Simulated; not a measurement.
# a series on the AlB2 structure: TiB2, ZrB2, HfB2: a table of relaxed lattice constants and trends

Run with the DFT code, driven from Python.

`tib2_series.py`
```python
'''A chemical series on the AlB2 structure: relaxed cells and their trends.'''

import dft as az
import numpy as np
import pandas as pd


def alb2(a_site, b_site, a):
    return (
        az.Lattice.from_parameters(a, a, 1.1 * a, alpha=90, beta=90, gamma=120)
        .space_group(191)
        .atom(a_site, [0, 0, 0])
        .atom(b_site, [1 / 3, 2 / 3, 0.5])
    )


def ground_state(name, crystal, relax=True):
    calc = (
        crystal.calculation()
        .functional(az.Functional.LDA)
        .mixing('msr1', ndim=6, beta=0.4)
        .scf(extra_bands=2)
        .basis(500)
        .kpoints(spacing=0.26)
        .occupations('cold', width=0.05)
        .stress()
        .band_table()
    )
    if relax:
        calc = calc.relax(force_tolerance=0.01, max_steps=40, cell=True)
    return calc.run(threads=1, pin='off')

def bulk_modulus(name, outcome, step=0.01):
    # B = -V dP/dV from the pressures of two uniformly scaled cells, atoms held at their fractions
    pressure = []
    for factor in (1 - step, 1.0, 1 + step):
        cell = az.Crystal(lattice=az.Lattice.of(outcome.lattice.cell_ang * factor ** (1 / 3)))
        for site in outcome.report['lattice']['sites']:
            cell = cell.atom(site['symbol'], site['position_frac'])
        pressure.append(np.trace(ground_state(name, cell, relax=False).report['stress_gpa']) / 3)
    slope, bend = (pressure[0] - pressure[2]) / (2 * step), abs(pressure[0] + pressure[2] - 2 * pressure[1])
    # a jump of mesh or basis between the cells shows as a kink: no modulus then
    return float(slope) if bend < 12 * step**2 * abs(slope) + 0.15 and abs(pressure[1]) < 1.5 else float('nan')


def volume_per_atom(outcome):
    return abs(np.linalg.det(outcome.lattice.cell_ang)) / len(outcome.lattice.sites)

# the lattice constants below are starting guesses
phases = {}
phases['TiB2'] = alb2('Ti', 'B', 2.97)
phases['ZrB2'] = alb2('Zr', 'B', 3.15)
phases['HfB2'] = alb2('Hf', 'B', 3.15)

done = {}
for name, crystal in phases.items():
    done[name] = ground_state(name, crystal)
    print(f'{name}: {done[name].report["energy_sigma0_ev"]:.4f} eV, {len(done[name].lattice.sites)} atoms')

rows = [(name, float(np.linalg.norm(o.lattice.cell_ang[0])), volume_per_atom(o), bulk_modulus(name, o)) for name, o in done.items()]
print(pd.DataFrame(rows, columns=['compound', 'a (A)', 'V (A^3/atom)', 'B (GPa)']).round(4).to_string(index=False))
```

Output of `python tib2_series.py`:
```text
TiB2: -2753.2966 eV, 3 atoms
ZrB2: -4380.2669 eV, 3 atoms
HfB2: -15779.6880 eV, 3 atoms
compound  a (A)  V (A^3/atom)  B (GPa)
    TiB2 2.9918        8.1800 281.4072
    ZrB2 3.1350        9.8858 261.4590
    HfB2 3.1061        9.5120 274.7035
```

From smallest to largest: TiB2 (8.18 Å³), HfB2 (9.51 Å³) and ZrB2 (9.89 Å³). The largest is 21 % above the smallest.

Notes:
- The settings weren't tested for convergence.
- For the metals among these phases the mesh is modest: differences between phases can be off by up to 40 meV an atom.
- The bulk modulus is taken at fixed shape and positions, an upper value where these are free.
- Pressure is positive in compression.
- Spin-orbit coupling, which matters for elements this heavy, is left out.
- The cells are built on a prototype by substitution; a member may or may not take this structure in nature.
- Timing: 34 s on 1 thread of Intel(R) Xeon(R) 6975P-C (Granite Rapids) (shared host), peak memory 0.48 GiB.
